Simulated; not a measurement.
# WS: a scan of the volume, part 2 of 4

Aim, for WS: follow energy and moments against volume.

DFT r2SCAN+U, scalar-relativistic, plane waves, PAW. The steps go on from the part before.

**3. V/V0 = 0.96, start: ferromagnetic**

Contents of input.yaml:

```yaml
crystal:
  lattice:
    - [3.7815159583, 0.0, 0.0]
    - [-1.8907579791, 3.2748888847, 0.0]
    - [0.0, 0.0, 6.5285127169]
  atoms:
    - { symbol: W, position: [0.0, 0.0, 0.0], spin: 1.0 }
    - { symbol: W, position: [0.0, 0.0, 0.5], spin: 1.0 }
    - { symbol: S, position: [0.3333333333, 0.6666666667, 0.25] }
    - { symbol: S, position: [0.6666666667, 0.3333333333, 0.75] }
basis:
  ecutwfc: 500
kpoints:
  mp_grid: { grid: [12, 12, 6] }
hamiltonian:
  xc: r2scan
  hubbard: { sites: [{ species: W, l: d, u_eff: 6.2 }] }
scf:
  occupations: { method: gaussian, width: 0.1 }
output:
  forces: true
  stress: true
  eigenvalues: true
  populations: true
  write_density: true
  write_potential: true
  elf: true
  volumetric_format: npy
magnetization:
  spin_polarized: true
```

The run is started by

```bash
> dft run input.yaml --threads 1 --pin off --max-ram 2560MiB --backend cpu --events-out ev --progress --plain --runs-dir out
```

Output:

```text
Warning: RAYON_NUM_THREADS=1 ignored (pool sized by the plan → 1); use --threads N
W: projections on atomic orbitals take those of the free atom [Kr 4d10 4f14] 5s2 5p6 5d4 6s2, of charge +0.00 (hamiltonian.pseudopotentials.projection_atoms); the dataset's partial waves leave at most 6.5e-5 of an orbital's norm unspanned inside its sphere
S: projections on atomic orbitals take those of the free atom [Ne] 3s2 3p4, of charge +0.00 (hamiltonian.pseudopotentials.projection_atoms); the dataset's partial waves leave at most 1.6e-7 of an orbital's norm unspanned inside its sphere
Engine: dft, x86_64-unknown-linux-gnu
Pseudopotentials: kind: paw
Pseudopotential: W, paw, valence charge 14, recommended cutoff 500 eV (meta_gga), W.paw
Pseudopotential: S, paw, valence charge 6, recommended cutoff 500 eV (meta_gga), S.paw
Functional definition: r2SCAN
  parameter k0 = 0.174
  parameter k1 = 0.065
  parameter a1 = 4.9479
  exchange = r2scan_x(k0 = k0, k1 = k1, a1 = a1)
  correlation = r2scan_c
Crystal: 4 atoms, lattice volume = 80.849 Å³
Basis set: ecut = 500 eV, 2027 PW (Γ), exchange–correlation on 120×120×192 points (64 copies of the dense FFT grid, shifted against one another)
Bands: 26, of which v1, the nominal top of the filled ones, is band 20 counted from 1 (19 counted from 0)
Symmetry: 24 space group operations
Space group: P63/mmc (ITA 194), of the structure as read, at distance tolerance 4.3e-5 Å
Magnetic group: BNS 194.263 (UNI 1493), of the structure as read, at distance tolerance 4.3e-5 Å
k-points: 76 of 864
Non-local potential: W, projectors of the file, l = 0: 3, l = 1: 2, l = 2: 2, l = 3: 1
Non-local potential: S, projectors of the file, l = 0: 2, l = 1: 2, l = 2: 2
PAW form: soft (Blöchl's): semilocal exchange-correlation on the pseudo side does not see the compensation charge
PAW frozen core: W, regenerated for the run's functional (the file was generated under x = pbe(κ = 0.804, μ = 0.2195149727645171), c = pbe(β = 0.06672455060314922))
PAW frozen core: S, regenerated for the run's functional (the file was generated under x = pbe(κ = 0.804, μ = 0.2195149727645171), c = pbe(β = 0.06672455060314922))
PAW one-centre angular grid: W, 590 points (default); XC on 160 Gauss nodes
PAW one-centre angular grid: S, 302 points (default); XC on 160 Gauss nodes
Initial density: superposition of atomic densities (chi_scale 0.1, normalization cell)
Starting moments: Σ|m| = 2 μB on 2 of 4 sites
Initial wavefunctions: pseudopotential atomic-orbital guess
Functional: x = r2scan, c = r2scan; τ floored in thin density (d = 2e-4 eV/Å³)
iter 1 solved again at ethr=1.97e-3 eV; its pass at ethr=3.10e-3 eV (dr2=7.88e-1 eV) is discarded
SCF iter   1: F=—  HF=-22587.022900 eV  |F-HF|=—  |Δ(HF+E_count)|=         —  Δρ=3.17e-2 (↑2.49e-2 ↓3.17e-2)  dr2=7.88e-1  dr2_τ=7.23e-2  dr2_m=4.06e-1  M=3.871 μB ∫|m|=3.920 μB  β_m=1.00  ethr=1.97e-3  ⟨swp⟩=1.0  Hψ=22873  notcnv=0
preconditioner: auto → Kerker (q_TF=auto, 2.426 Å⁻¹)  [metal: Δε(μ)=0.002 eV  Ē_g=7.483 eV  σ=0.100 eV  W_gap=0.01  n_scr=22 (ndim 8)  ℏωp=20.2 eV  f_vac=0.000  D(μ)=4.76/eV (n_scr^D=36)]
spin=Collinear: Kerker preconditioning applied to the charge; magnetization (m = ρ↑ − ρ↓) channel mixes plain (no charge-response kernel on spin).
SCF iter   2: F=—  HF=-22589.650410 eV  |F-HF|=—  |Δ(HF+E_count)|=    2.63e0  Δρ=2.77e-2 (↑2.77e-2 ↓2.56e-2)  dr2=2.88e-1  dr2_τ=5.61e-2  dr2_m=4.02e-1  M=5.798 μB ∫|m|=5.897 μB  β_m=1.00  ethr=1.97e-3  ⟨swp⟩=2.1  Hψ=7089  notcnv=0  defer=2  κ⁻¹=1.0e0(r=1)
SCF iter   3: F=—  HF=-22591.935358 eV  |F-HF|=—  |Δ(HF+E_count)|=    2.28e0  Δρ=1.75e-2 (↑1.75e-2 ↓1.26e-2)  dr2=2.45e-1  dr2_τ=1.35e-2  dr2_m=8.87e-2  M=6.556 μB ∫|m|=6.778 μB  β_m=1.00  ethr=7.20e-4  ⟨swp⟩=2.5  Hψ=8701  notcnv=0  defer=117  κ⁻¹=1.9e-2(r=2)
SCF iter   4: F=—  HF=-22593.188658 eV  |F-HF|=—  |Δ(HF+E_count)|=    1.25e0  Δρ=7.45e-3 (↑7.45e-3 ↓5.85e-3)  dr2=7.98e-2  dr2_τ=1.75e-3  dr2_m=1.53e-2  M=6.817 μB ∫|m|=7.150 μB  β_m=1.00  ethr=6.13e-4  ⟨swp⟩=2.7  Hψ=7198  notcnv=0  defer=148  κ⁻¹=1.2e-2(r=3)
SCF iter   5: F=—  HF=-22593.880382 eV  |F-HF|=—  |Δ(HF+E_count)|=   6.92e-1  Δρ=5.12e-3 (↑4.76e-3 ↓5.12e-3)  dr2=1.68e-2  dr2_τ=1.33e-3  dr2_m=1.18e-2  M=7.139 μB ∫|m|=7.505 μB  β_m=1.00  ethr=1.99e-4  ⟨swp⟩=2.1  Hψ=7424  notcnv=0  defer=226  κ⁻¹=6.8e-4(r=4)
SCF iter   6: F=—  HF=-22594.340159 eV  |F-HF|=—  |Δ(HF+E_count)|=   4.60e-1  Δρ=4.99e-3 (↑4.99e-3 ↓4.00e-3)  dr2=1.93e-2  dr2_τ=1.31e-3  dr2_m=1.06e-2  M=7.418 μB ∫|m|=7.821 μB  β_m=1.00  ethr=4.19e-5  ⟨swp⟩=2.1  Hψ=7247  notcnv=0  defer=226  κ⁻¹=9.1e-5(r=5)
SCF iter   7: F=—  HF=-22594.673116 eV  |F-HF|=—  |Δ(HF+E_count)|=   3.33e-1  Δρ=5.64e-3 (↑5.64e-3 ↓5.17e-3)  dr2=2.91e-2  dr2_τ=1.46e-3  dr2_m=1.36e-2  M=7.795 μB ∫|m|=8.182 μB  β_m=1.00  ethr=4.19e-5  ⟨swp⟩=7.4  Hψ=34816  notcnv=0  defer=108  κ⁻¹=8.7e-5(r=6)
automatic band count: the SCF goes on with 31 bands, as 26 were too few: the levels above may hold too much charge
SCF iter   8: F=—  HF=-22594.983302 eV  |F-HF|=—  |Δ(HF+E_count)|=   3.10e-1  Δρ=9.59e-3 (↑9.59e-3 ↓6.32e-3)  dr2=1.34e-1  dr2_τ=1.65e-3  dr2_m=1.11e-2  M=7.998 μB ∫|m|=8.432 μB  β_m=1.00  ethr=4.19e-5  ⟨swp⟩=2.0  Hψ=9476  notcnv=0  defer=735  κ⁻¹=8.0e-5(r=7)
SCF iter   9: F=—  HF=-22595.182589 eV  |F-HF|=—  |Δ(HF+E_count)|=   1.99e-1  Δρ=3.90e-3 (↑3.90e-3 ↓3.05e-3)  dr2=2.63e-2  dr2_τ=4.00e-4  dr2_m=1.39e-3  M=8.000 μB ∫|m|=8.504 μB  β_m=1.00  ethr=4.19e-5  ⟨swp⟩=2.0  Hψ=7747  notcnv=0  defer=735  κ⁻¹=3.8e-5(r=8)
[... 8 lines left out ...]
spin-set hold released at iteration 16 (site moments' squared step at or under half its running peak, from the soft ceiling on): the magnetisation degrees of freedom join the quasi-Newton model from the next iteration; the mixer history was flushed
SCF iter  17: F=—  HF=-22595.424382 eV  |F-HF|=—  |Δ(HF+E_count)|=   1.67e-3  Δρ=2.55e-4 (↑2.55e-4 ↓1.18e-4)  dr2=1.65e-4  dr2_τ=9.70e-7  dr2_m=5.75e-6  M=8.000 μB ∫|m|=8.720 μB  β_m=1.20  ethr=3.57e-7  ⟨swp⟩=2.1  Hψ=5576  notcnv=0  defer=731  κ⁻¹=1.0e0(r=1)
SCF iter  18: F=—  HF=-22595.426554 eV  |F-HF|=—  |Δ(HF+E_count)|=   2.17e-3  Δρ=1.94e-4 (↑1.61e-4 ↓1.94e-4)  dr2=1.51e-4  dr2_τ=4.53e-7  dr2_m=6.75e-7  M=8.000 μB ∫|m|=8.745 μB  β_m=1.20  ethr=3.57e-7  ⟨swp⟩=3.0  Hψ=7735  notcnv=0  defer=731  κ⁻¹=3.3e-3(r=2)
SCF iter  19: F=—  HF=-22595.426552 eV  |F-HF|=—  |Δ(HF+E_count)|=   2.46e-6  Δρ=9.40e-5 (↑9.40e-5 ↓9.29e-5)  dr2=3.35e-5  dr2_τ=5.21e-7  dr2_m=5.48e-7  M=8.000 μB ∫|m|=8.745 μB  β_m=1.20  ethr=3.57e-7  ⟨swp⟩=2.1  Hψ=5102  notcnv=0  defer=731  κ⁻¹=2.4e-3(r=3)
SCF iter  20: F=—  HF=-22595.426554 eV  |F-HF|=—  |Δ(HF+E_count)|=   2.45e-6  Δρ=4.04e-5 (↑4.04e-5 ↓3.72e-5)  dr2=3.99e-6  dr2_τ=7.36e-8  dr2_m=4.90e-8  M=8.000 μB ∫|m|=8.745 μB  β_m=1.20  ethr=8.37e-8  ⟨swp⟩=2.2  Hψ=6431  notcnv=0  defer=737  κ⁻¹=1.6e-3(r=4)
SCF iter  21: F=—  HF=-22595.426555 eV  |F-HF|=—  |Δ(HF+E_count)|=   5.07e-7  Δρ=2.64e-5 (↑2.54e-5 ↓2.64e-5)  dr2=1.75e-6  dr2_τ=3.78e-8  dr2_m=9.43e-9  M=8.000 μB ∫|m|=8.745 μB  β_m=1.20  ethr=9.98e-9  ⟨swp⟩=2.3  Hψ=5223  notcnv=0  defer=737  κ⁻¹=2.0e-4(r=5)
SCF iter  22: F=—  HF=-22595.426556 eV  |F-HF|=—  |Δ(HF+E_count)|=   8.03e-7  Δρ=8.67e-6 (↑8.67e-6 ↓8.44e-6)  dr2=2.08e-7  dr2_τ=4.33e-9  dr2_m=1.24e-8  M=8.000 μB ∫|m|=8.745 μB  β_m=1.20  ethr=4.38e-9  ⟨swp⟩=2.4  Hψ=6641  notcnv=0  defer=737  κ⁻¹=5.2e-5(r=6)
SCF iter  23: F=-22595.426556 eV  HF=-22595.426556 eV  |F-HF|=3.78e-8  |Δ(HF+E_count)|=   1.21e-7  Δρ=5.53e-6 (↑5.07e-6 ↓5.53e-6)  dr2=7.59e-8  dr2_τ=1.39e-9  dr2_m=6.13e-10  M=8.000 μB ∫|m|=8.745 μB  ethr=2.50e-10  ⟨swp⟩=12.1  Hψ=33266  notcnv=0
SCF 1 converged in 23 iterations: F = -22595.426556 eV  dr2 = 7.59e-8
Bands: 31, of which v1, the nominal top of the filled ones, is band 20 counted from 1 (19 counted from 0)
Symmetry: 8 space group operations
k-points: 172 of 864
Initial density: read from a saved state, or passed on in memory by an earlier SCF of this step, an earlier step, the calling program or the single point that the run made first
Starting moments: Σ|m| = 2 μB on 2 of 4 sites; this step starts from the density that it was given
Initial wavefunctions: those read from a saved state, or passed on in memory by an earlier step or the calling program
iter 1 solved again at ethr=1.90e-10 eV; its pass at ethr=2.50e-6 eV (dr2=7.59e-8 eV) is discarded
SCF iter   1: F=-22595.426556 eV  HF=-22595.426556 eV  |F-HF|=3.78e-8  |Δ(HF+E_count)|=         —  Δρ=5.53e-6 (↑5.07e-6 ↓5.53e-6)  dr2=7.59e-8  dr2_τ=1.39e-9  dr2_m=6.13e-10  M=8.000 μB ∫|m|=8.745 μB  ethr=1.90e-10  ⟨swp⟩=1.0  Hψ=50420  notcnv=0
preconditioner: auto → Kerker (q_TF=auto, 2.426 Å⁻¹)  [metal: Δε(μ)=0.019 eV  Ē_g=11.344 eV  σ=0.100 eV  W_gap=0.11  n_scr=22 (ndim 8)  ℏωp=20.2 eV  f_vac=0.000  D(μ)=0.81/eV (n_scr^D=2)]
spin=Collinear: Kerker preconditioning applied to the charge; magnetization (m = ρ↑ − ρ↓) channel mixes plain (no charge-response kernel on spin).
SCF iter   2: F=-22595.426556 eV  HF=-22595.426556 eV  |F-HF|=5.97e-9  |Δ(HF+E_count)|=   5.33e-8  Δρ=2.56e-6 (↑2.56e-6 ↓7.54e-7)  dr2=9.25e-9  dr2_τ=6.12e-10  dr2_m=1.03e-9  M=8.000 μB ∫|m|=8.745 μB  ethr=1.90e-10  ⟨swp⟩=1.0  Hψ=39265  notcnv=0
SCF 2 converged in 2 iterations: F = -22595.426556 eV  dr2 = 9.25e-9
this state was not tested for a lower state beside it, because the mixer in use, unlike msr1, does not test its closes by its own steps (another_mixer; see scf.mixing.algorithm and scf.lower_state_search)
SCF converged after 23 iterations
Magnetization: 8.0000 μB (24.0000 up, 16.0000 down)
Absolute magnetization: 8.7449 μB (∫|ρ↑−ρ↓|, with the PAW one-centre terms)
Spin contamination: 0.2955 ħ² per cell (⟨S²⟩ above its minimum at these occupations)
Per-site moments (μB) at R_I (Å): [(3.0240257552447747, 1.124428647600975), (3.024025755244776, 1.124428647600975), (-0.15328809602143154, 1.124428647600975), (-0.15328809602143137, 1.124428647600975)]
Free energy (F): -22595.426556 eV
Harris-Foulkes:  -22595.426556 eV  (|F-HF|=3.78e-8)
Internal energy: -22595.422529 eV  (E = F + TS)
E sigma→0 (E₀):  -22595.424543 eV
Entropy (-TS):   -0.004027 eV (-1.007 meV/atom)
Fermi energy:    12.742591 eV
--- Per-component energies (eV) ---
  E_band       = -423.387881
  E_kinetic    = 1124.287687
  E_local      = -2221.037312  (includes V_loc(G=0)·N_el)
  E_nonlocal   = 70.611329
  E_hartree    = 789.371101
  E_xc         = -680.252337
  E_vxc        = -710.277226  (∫ρ·V_xc dr)
  E_hubbard    = 4.690242  (on-site DFT+U / exact-exchange correction)
  E_vhub       = -20.015055  (the Hubbard potential's part of the band-sum identity)
  E_paw        = -18410.840452  (= ΣΔE_a)
  E_vpaw       = -283.542215  (= ΣTr[D̂ρ^β])
  E_aug_tail   = -0.000099  (compensation charges beyond the density's cutoff)
  E_vtau       = 37.849060  (kinetic-family band-sum trace: ∫τ·v_τ [+ j·A + Jᵃ·Aᵃ] dr)
  E_ewald      = -3270.857257
  E_core_change = -1.395431  (= ΣΔE_core)
  E_smearing   = -0.004027  (= −TS)
  E_closure    = 0.000000  (closes the sum)
  Σ components = -22595.426556   (vs F -22595.426556, Δ=0.00e0)
--- Forces (eV/Å), atoms counted from 1 ---
  atom   1  W      0.00000000     0.00000000    -0.00000000
  atom   2  W      0.00000000    -0.00000000     0.00000000
  atom   3  S      0.00000000     0.00000000     0.00000000
  atom   4  S     -0.00000000    -0.00000000     0.00000000
  max |Σ_I F_I| component: 2.31e-18 eV/Å
--- Stress (GPa, compression-positive) ---
        3.744878      -0.000000       0.000000
       -0.000000       3.744878       0.000000
        0.000000       0.000000       4.329369
  P = ⅓ Tr σ = 3.9397 GPa (39.397 kbar)
--- Band table (eV; the first three rows and the last of 152) ---
  k-point 0 ↑: bands = ["-63.8965", "-63.8916", "-28.1032", "-27.9390", "-27.9390", "-27.9218", "-27.9218", "-27.9190", "-3.1984", "-1.8761", "3.6202", "5.4856", "6.0369", "6.0369", "7.4099", "7.4099", "7.6638", "7.6638", "9.2789", "9.6467", "9.6467", "10.3547", "10.3547", "11.1171", "12.2080", "14.7073", "14.7073", "14.9483", "18.5644", "18.5644", "19.5959"]
  k-point 1 ↑: bands = ["-63.8948", "-63.8909", "-28.0928", "-27.9379", "-27.9379", "-27.9329", "-27.9230", "-27.9230", "-3.1261", "-1.9904", "3.8193", "5.5255", "6.1160", "6.1160", "7.4955", "7.4955", "7.5016", "7.5016", "8.8854", "9.2202", "9.2202", "10.5496", "10.9141", "10.9141", "12.7961", "14.4400", "14.4400", "15.3383", "18.8367", "18.8367", "19.1271"]
  k-point 2 ↑: bands = ["-63.8914", "-63.8895", "-28.0626", "-27.9698", "-27.9348", "-27.9348", "-27.9263", "-27.9263", "-2.9209", "-2.2753", "4.3530", "5.4714", "6.3455", "6.3455", "7.1213", "7.1213", "7.7466", "7.7466", "8.4329", "8.6515", "8.6515", "9.5113", "11.8291", "11.8291", "13.7419", "13.7419", "13.9753", "15.7172", "18.4770", "19.5318", "19.5694"]
  k-point 75 ↓: bands = ["-62.0968", "-62.0968", "-25.3995", "-25.3995", "-25.3393", "-25.3393", "-25.3386", "-25.3386", "-1.7839", "-1.7839", "6.8684", "6.8684", "6.9511", "6.9511", "8.0466", "8.0466", "15.7702", "15.7702", "17.2316", "17.2316", "17.7269", "17.7269", "17.7424", "17.7424", "17.7885", "17.7885", "19.5887", "19.5887", "19.5928", "19.5928", "21.7935"]
Occupation matrices written to <dir>
--- Löwdin populations: 4 sites ---
  site symbol       q [e]    m [muB]
     0      W     13.3335     4.2214
     1      W     13.3335     4.2214
     2      S      6.5488    -0.2968
     3      S      6.5488    -0.2968
  spilling = 0.005886 (of n_electrons = 40.000000)
```

It took 2.1 min on 1 thread of Intel Xeon at 2.70GHz, shared host.

The SCF converged, but the job hit its time limit in the analysis after it, so its record is incomplete and it isn't used below.

[end of part 2 of 4]
